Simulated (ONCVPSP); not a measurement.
# Pseudopotential generation for copper: ONCV, PBE

Do these settings give a usable potential? It is generated, then checked for transferability, scattering, ghosts and hardness.

The numbers are computed with ONCVPSP 4.0.1.1 (patched build) (PBE, scalar-relativistic, spin-unpolarised reference atom).

**1. The atom and the settings**

The settings as typed:

```json
{"element": "copper (Cu, Z = 29)", "type": "optimised norm-conserving Vanderbilt (ONCV)", "frozen core": "[Ar]", "valence charge": "11", "reference configuration": "3d10 4s1", "partial waves": "4s: rc 2.05 bohr, ncon 4, nbas 9, qcut 3.6 1/bohr, 3 projectors, debl 1.5 Ha; p scattering state at 0.39 Ha: rc 2.15 bohr, ncon 3, nbas 7, qcut 4.4 1/bohr, 2 projectors, debl 3.3 Ha; 3d: rc 0.95 bohr, ncon 3, nbas 8, qcut 12.9 1/bohr, 2 projectors, debl 1.2 Ha", "local potential": "polynomial inside 0.75 bohr (lpopt 5, dvloc0 -1 Ha)", "core correction": "not asked for"}
```

The outer shells as boxes (Hund's rule for the drawing; the calculation is spin-unpolarised):

```
[Ar] core
3d [↑↓][↑↓][↑↓][↑↓][↑↓]
4s [↑ ]
```

**2. The generation run**

File Cu.dat:

```
# ATOM AND REFERENCE CONFIGURATION
# atsym  z   nc   nv     iexc    psfile
  Cu 29.00    5    2        4      upf
#
#   n    l    f
    1    0    2.00
    2    0    2.00
    2    1    6.00
    3    0    2.00
    3    1    6.00
    3    2   10.00
    4    0    1.00
#
# PSEUDOPOTENTIAL AND OPTIMIZATION
# lmax
    2
#
#   l,   rc,      ep,       ncon, nbas, qcut
    0    2.05    0.00    4    9    3.60
    1    2.15    0.39    3    7    4.40
    2    0.95    0.00    3    8   12.90
#
# LOCAL POTENTIAL
# lloc, lpopt,  rc(5),   dvloc0
    4    5    0.75   -1.00
#
# VANDERBILT-KLEINMAN-BYLANDER PROJECTORs
# l, nproj, debl
    0    3    1.50
    1    2    3.30
    2    2    1.20
#
# MODEL CORE CHARGE
# icmod, fcfact, rcfact
    0    0.00    0.00
#
# LOG DERIVATIVE ANALYSIS
# epsh1, epsh2, depsh
   -2.00    5.00    0.02
#
# OUTPUT GRID
# rlmax, drl
    6.00    0.01
#
# TEST CONFIGURATIONS
# ncnf
    4
# nvcnf
#   n    l    f
    2
    3    2   10.00
    4    0    0.00
#
    2
    3    2    9.00
    4    0    0.00
#
    2
    3    2    8.00
    4    0    0.00
#
    3
    3    2   10.00
    4    0    0.00
    4    1    1.00
#
```

On the command line:

```
$ oncvpsp.x < Cu.dat > Cu.out
```

What the program wrote to Cu.out (without the consistency checks and plot data):

```text
ONCVPSP  (Optimized Norm-Conservinng Vanderbilt PSeudopotential)
scalar-relativistic version 4.0.1.1, modified

#   n    l    f        energy (Ha)
    1    0    2.00    -3.2527452E+02
    2    0    2.00    -3.9045224E+01
    2    1    6.00    -3.3698282E+01
    3    0    2.00    -4.2152924E+00
    3    1    6.00    -2.6512387E+00
    3    2   10.00    -1.8516466E-01
    4    0    1.00    -1.6941097E-01

Reference configufation results
  iterations    31
  all-electron total energy (Ha)   -1.65484922D+03

Begin loop to  construct optimized pseudo wave functions
and semi-local pseudopoentials for all angular momenta

   Wellstate for l =  0  n =  5
     eigenvalue =   1.3306
     asymptotic potential =   1.8306
     half-point radius =  3.2536

   Wellstate for l =  0  n =  6
     eigenvalue =   2.8306
     asymptotic potential =   3.3306
     half-point radius =  3.5754

Calculating optimized projector #   1

 for l=   0

    Fraction of norm inside rc  0.250484
    Optimizing pswf for qcut=   3.61 a_B^-1,  ecut=   6.50 Ha
    Residual kinetic energy error=  1.75D-04 Ha

    Energy error per electron        Cutoff
         Ha          eV             Ha
         0.01000     0.27211        3.13
         0.00100     0.02721        5.12
         0.00010     0.00272        7.88
         0.00001     0.00027       46.29

Calculating optimized projector #   2

 for l=   0

    Fraction of norm inside rc  0.261583
    Optimizing pswf for qcut=   3.61 a_B^-1,  ecut=   6.50 Ha
    Residual kinetic energy error=  1.23D-03 Ha

    Energy error per electron        Cutoff
         Ha          eV             Ha
         0.01000     0.27211        5.31
         0.00100     0.02721        7.03
         0.00010     0.00272       28.55
         0.00001     0.00027       71.45

Calculating optimized projector #   3

 for l=   0

    Fraction of norm inside rc  0.133691
    Optimizing pswf for qcut=   3.61 a_B^-1,  ecut=   6.50 Ha
    Residual kinetic energy error=  1.71D-02 Ha

    Energy error per electron        Cutoff
         Ha          eV             Ha
         0.01000     0.27211        7.02
         0.00100     0.02721       12.61
         0.00010     0.00272       56.27
         0.00001     0.00027       88.79

   Wellstate for l =  1  n =  5
     eigenvalue =   0.3900
     asymptotic potential =   0.8900
     half-point radius =  7.1642

   Wellstate for l =  1  n =  6
     eigenvalue =   3.6900
     asymptotic potential =   4.1900
     half-point radius =  3.3732

Calculating optimized projector #   1

 for l=   1

    Fraction of norm inside rc  0.143259
    Optimizing pswf for qcut=   4.41 a_B^-1,  ecut=   9.72 Ha
    Residual kinetic energy error=  4.56D-06 Ha

    Energy error per electron        Cutoff
         Ha          eV             Ha
         0.01000     0.27211        1.42
         0.00100     0.02721        4.92
         0.00010     0.00272        7.29
         0.00001     0.00027        9.21

Calculating optimized projector #   2

 for l=   1

    Fraction of norm inside rc  0.173237
    Optimizing pswf for qcut=   4.41 a_B^-1,  ecut=   9.72 Ha
    Residual kinetic energy error=  3.36D-03 Ha

    Energy error per electron        Cutoff
         Ha          eV             Ha
         0.01000     0.27211        8.83
         0.00100     0.02721       11.64
         0.00010     0.00272       16.88
         0.00001     0.00027       42.25

   Wellstate for l =  2  n =  4
     eigenvalue =   1.0148
     asymptotic potential =   1.5148
     half-point radius =  3.1217

Calculating optimized projector #   1

 for l=   2

    Fraction of norm inside rc  0.562609
    Optimizing pswf for qcut=  12.91 a_B^-1,  ecut=  83.39 Ha
    Residual kinetic energy error=  3.79D-04 Ha

    Energy error per electron        Cutoff
         Ha          eV             Ha
         0.01000     0.27211       66.37
         0.00100     0.02721       77.94
         0.00010     0.00272      249.44

Calculating optimized projector #   2

 for l=   2

    Fraction of norm inside rc  0.092258
    Optimizing pswf for qcut=  12.91 a_B^-1,  ecut=  83.39 Ha
    Residual kinetic energy error=  1.29D-04 Ha

    Energy error per electron        Cutoff
         Ha          eV             Ha
         0.01000     0.27211       60.21
         0.00100     0.02721       73.81
         0.00010     0.00272       84.86
         0.00001     0.00027      195.84

Construct Vanderbilt / Kleinmman-Bylander projectors

B matrix Hermiticity error, ll=   0
   1   2    7.4454E-05
   1   3   -1.2485E-04
   2   3    9.9859E-05

  Orthonormal projector coefficients  1.7682E+01  4.6152E+00  5.0273E-01

B matrix Hermiticity error, ll=   1
   1   2    1.1058E-04

  Orthonormal projector coefficients  7.5771E+00  5.7239E-01

B matrix Hermiticity error, ll=   2
   1   2    1.5668E-04

  Orthonormal projector coefficients -1.0758E+01 -4.1625E+00

Pseudoatom total energy  -48.991528

Diagnostic tests using Vanderbilt-Kleinman-Bylander pseudopotentials
  1 or more projectors used as specified by nproj input data

   l    rcore       rmatch      e in        delta e   norm test  slope test

   0   2.0560153   2.1184403  -0.1694110  -0.0000004   1.0000171   1.0000054
   0   2.0560153   2.1184403   1.3305890   0.0000008   1.0001454   1.0001454
   0   2.0560153   2.1184403   2.8305890   0.0000217   1.0002036   1.0002036

   1   2.1568015   2.2222867   0.3900000   0.0000119   1.0000089   1.0000089
   1   2.1568015   2.2222867   3.6900000   0.0000321   1.0001176   1.0001176

   2   0.9503571   0.9792120  -0.1851647  -0.0002006   1.0000583   0.9997108
   2   0.9503571   0.9792120   1.0148353  -0.0001796   1.0002566   1.0002566

 Testing for bound ghosts
   n   l    E NL Schr. Eq   E Basis Diag.   E Cutoff

       0                       -3.558658    105.34  WARNING - GHOST(-)
   1   0       -0.169411       -0.157317    105.34

   2   1       -0.025770        0.023477     47.51

   3   2       -0.185365       -0.152911    380.96

 Testing for highly-localized positive-energy ghosts
       l    <radius>/rc     E Basis Diag.   E Cutoff

       1        0.284358        1.485089     47.51  WARNING - GHOST(+)

Test configuration 0

   n   l     f        eae           eps        diff
   1   0  2.0000 -325.27451999
   2   0  2.0000  -39.04522397
   2   1  6.0000  -33.69828223
   3   0  2.0000   -4.21529237
   3   1  6.0000   -2.65123870
   3   2 10.0000   -0.18516466   -0.18536530   -2.01D-04
   4   0  1.0000   -0.16941097   -0.16941140   -4.35D-07

    Total energies and differences
      AE_ref= -1.65484922D+03  AE_tst= -1.65484922D+03  dif=  0.00D+00
      PS_ref= -4.89915281D+01  PS_tst= -4.89915281D+01  dif= -8.53D-14
      PSP excitation error=  8.53D-14

Test configuration 1

   n   l     f        eae           eps        diff
   1   0  2.0000 -325.59186900
   2   0  2.0000  -39.35290449
   2   1  6.0000  -34.00678728
   3   0  2.0000   -4.53200588
   3   1  6.0000   -2.96913099
   3   2 10.0000   -0.50194273   -0.49990880    2.03D-03

    Total energies and differences
      AE_ref= -1.65484922D+03  AE_tst= -1.65454971D+03  dif=  3.00D-01
      PS_ref= -4.89915281D+01  PS_tst= -4.86920759D+01  dif=  2.99D-01
      PSP excitation error=  6.10D-05

Test configuration 2

   n   l     f        eae           eps        diff
   1   0  2.0000 -326.21755518
   2   0  2.0000  -39.99094519
   2   1  6.0000  -34.64342349
   3   0  2.0000   -5.15541721
   3   1  6.0000   -3.58743895
   3   2  9.0000   -1.08881248   -1.08823574    5.77D-04

    Total energies and differences
      AE_ref= -1.65484922D+03  AE_tst= -1.65376575D+03  dif=  1.08D+00
      PS_ref= -4.89915281D+01  PS_tst= -4.79099683D+01  dif=  1.08D+00
      PSP excitation error=  1.91D-03

Test configuration 3

psatom: WARNING lschvkbb convergence error n,l,iter=   3   2   3
ea(ii),et,emin,emax -1.853653E-01 -2.039018E-01 -2.039018E-01 -2.039018E-01
run_config: WARNING for fully non-local PS atom, stg. 1
 WARNING no output for configuration 4

Test configuration 4

   n   l     f        eae           eps        diff
   1   0  2.0000 -325.35257577
   2   0  2.0000  -39.11764987
   2   1  6.0000  -33.77112875
   3   0  2.0000   -4.29346797
   3   1  6.0000   -2.73003682
   3   2 10.0000   -0.26287165   -0.26201854    8.53D-04
   4   1  1.0000   -0.06302347   -0.06315065   -1.27D-04

    Total energies and differences
      AE_ref= -1.65484922D+03  AE_tst= -1.65469714D+03  dif=  1.52D-01
      PS_ref= -4.89915281D+01  PS_tst= -4.88396658D+01  dif=  1.52D-01
      PSP excitation error=  2.20D-04
```

Run time: 2.9 s. Hardware: 1 thread of Intel Xeon 6975P-C, shared host.

All-electron and pseudo partial waves u(r) = r·R(r), from the program's wave files:

| r (bohr) | 4s AE | 4s PS | 3d AE | 3d PS |
| --- | --- | --- | --- | --- |
| 0.108 | 0.1041 | 0.0062 | 0.1220 | 0.0302 |
| 0.215 | 0.1092 | 0.0146 | 0.4300 | 0.2006 |
| 0.322 | -0.0728 | 0.0269 | 0.7093 | 0.5148 |
| 0.430 | -0.2122 | 0.0443 | 0.8853 | 0.8453 |
| 0.538 | -0.2522 | 0.0674 | 0.9617 | 1.0411 |
| 0.645 | -0.2143 | 0.0965 | 0.9684 | 1.0652 |
| 0.752 | -0.1313 | 0.1323 | 0.9347 | 0.9860 |
| 0.860 | -0.0277 | 0.1747 | 0.8800 | 0.8881 |
| 0.968 | 0.0793 | 0.2222 | 0.8170 | 0.8170 |
| 1.075 | 0.1798 | 0.2723 | 0.7532 | 0.7532 |
| 1.182 | 0.2703 | 0.3236 | 0.6916 | 0.6915 |
| 1.290 | 0.3497 | 0.3752 | 0.6332 | 0.6331 |
| 1.398 | 0.4169 | 0.4255 | 0.5793 | 0.5792 |
| 1.505 | 0.4719 | 0.4725 | 0.5306 | 0.5305 |
| 1.612 | 0.5164 | 0.5148 | 0.4863 | 0.4862 |
| 1.720 | 0.5518 | 0.5505 | 0.4457 | 0.4456 |
| 1.828 | 0.5786 | 0.5782 | 0.4090 | 0.4088 |
| 1.935 | 0.5978 | 0.5977 | 0.3760 | 0.3759 |
| 2.042 | 0.6106 | 0.6106 | 0.3460 | 0.3459 |
| 2.150 | 0.6181 | 0.6181 | 0.3186 | 0.3185 |
| 2.258 | 0.6207 | 0.6207 | 0.2936 | 0.2935 |
| 2.365 | 0.6193 | 0.6193 | 0.2711 | 0.2709 |
| 2.472 | 0.6145 | 0.6145 | 0.2504 | 0.2503 |
| 2.580 | 0.6068 | 0.6068 | 0.2314 | 0.2313 |
| 2.688 | 0.5967 | 0.5967 | 0.2140 | 0.2139 |
| 2.795 | 0.5848 | 0.5847 | 0.1982 | 0.1981 |

**3. Transferability, from the output's test configurations**

1 test gave no usable energy difference (3d8 4s0).

Excitation and ionisation energies from 3d10 4s1, with the error of the potential.

| valence configuration | charge | ΔE all-electron (eV) | error AE − PS (meV) |
| --- | --- | --- | --- |
| 3d10 4s0 | +1 | 8.150 | +1.7 |
| 3d9 4s0 | +2 | 29.483 | +52 |
| 3d10 4s0 4p1 | 0 | 4.138 | +6.0 |

**4. Logarithmic derivatives**

Taken from the files of the generation run. The phase is arctan(r·R′/R) of the radial function R, unwrapped, with energies in Ha. A pole is an energy at which the radial function vanishes at the test radius. The pseudo phase is shifted by a multiple of π to meet the all-electron one at the reference energy. Levels narrower than the energy grid can be missing from the poles. The last column is the largest difference on the grid between −0.5 and +0.5 Ha.

| channel | radius (bohr) | reference (Ha) | poles AE | poles PS | window around the reference with phases within 0.05 rad (Ha) | largest difference near zero (rad) |
| --- | --- | --- | --- | --- | --- | --- |
| s | 2.08 | -0.17 | 1.67 | 1.67 | the whole range | 0.000 |
| p | 2.18 | 0.39 | 2.02 | 1.46, 2.04 | below 1.4 | 0.010 |
| d | 0.96 | -0.19 | 2.38 | 2.38 | the whole range | 0.000 |

Phases (rad) along the scan:

| E (Ha) | p AE | p PS | s AE | s PS |
| --- | --- | --- | --- | --- |
| -1.98 | 1.271 | 1.257 | 1.189 | 1.189 |
| -1.62 | 1.221 | 1.211 | 1.113 | 1.113 |
| -1.26 | 1.151 | 1.142 | 0.985 | 0.985 |
| -0.90 | 1.038 | 1.028 | 0.735 | 0.735 |
| -0.54 | 0.820 | 0.809 | 0.183 | 0.183 |
| -0.18 | 0.322 | 0.313 | -0.621 | -0.621 |
| 0.18 | -0.525 | -0.527 | -1.091 | -1.091 |
| 0.54 | -1.062 | -1.062 | -1.308 | -1.308 |
| 0.90 | -1.299 | -1.302 | -1.427 | -1.427 |
| 1.26 | -1.424 | -1.433 | -1.505 | -1.505 |
| 1.62 | -1.504 | -4.632 | -1.564 | -1.564 |
| 1.98 | -1.565 | -4.703 | -1.615 | -1.615 |
| 2.34 | -1.619 | -4.759 | -1.665 | -1.665 |
| 2.70 | -1.673 | -4.814 | -1.720 | -1.720 |
| 3.06 | -1.738 | -4.880 | -1.793 | -1.793 |
| 3.42 | -1.835 | -4.976 | -1.907 | -1.907 |
| 3.78 | -2.017 | -5.158 | -2.131 | -2.132 |
| 4.14 | -2.517 | -5.659 | -2.718 | -2.730 |
| 4.50 | -3.662 | -6.812 | -3.725 | -3.750 |
| 4.86 | -4.228 | -7.377 | -4.207 | -4.225 |

**5. Convergence and ghost test**

Read off the output, the cutoffs (Ha) at which the residual kinetic energy of the hardest occupied pseudo-wave falls to 1 and 0.1 mHa per electron: 78 Ha and 249 Ha.

The program's own ghost test: GHOST(-) flagged for s at -96.8 eV; GHOST(+) flagged for p at 40.4 eV.

Cutoff (Ha) at which the first wave of each channel reaches a given error (Ha per electron):

| error | s | p | d |
| --- | --- | --- | --- |
| 1.0e-02 | 3.1 | 1.4 | 66.4 |
| 3.2e-03 | 4.2 | 2.3 | 72.8 |
| 1.0e-03 | 5.1 | 4.9 | 77.9 |
| 3.2e-04 | 6.0 | 6.3 | 86.7 |
| 1.0e-04 | 7.9 | 7.3 | 249.4 |
| 3.2e-05 | 20.0 | 8.3 | 374.4 |

**6. Summary of results**

```
                                                quantity                                   value
  cutoffs for 1 and 0.1 mHa per electron, occupied waves                        78 Ha and 249 Ha
                                            bound ghosts                          s at -96.84 eV
                                          GHOST(+) flags                              p at 40 eV
                            largest test error (AE − PS)  +52 meV, for 3d9 4s0 (1 test unsolved)
largest phase difference near zero energy, channels read                               0.010 rad
```

**Reading.** It has a bound ghost (s), a state that the atom doesn't have, and that rules the file out. The worst unpolarised test, 3d9 4s0, is off by 52 meV on 29.5 eV; by total energies transferability rates as fair where solved. Of the tests 1 gave no usable energy difference, which is a warning in itself. By its cutoff, 78 Ha for the looser tolerance, it is very hard. The tighter tolerance needs 249 Ha, and converged work needs a cutoff nearer that. At the looser tolerance the 3d wave is the slowest; 4s needs 5 Ha. Near zero energy the phases of the channels with partial waves agree within 0.010 rad. The program also flags highly localised states, GHOST(+) (p).
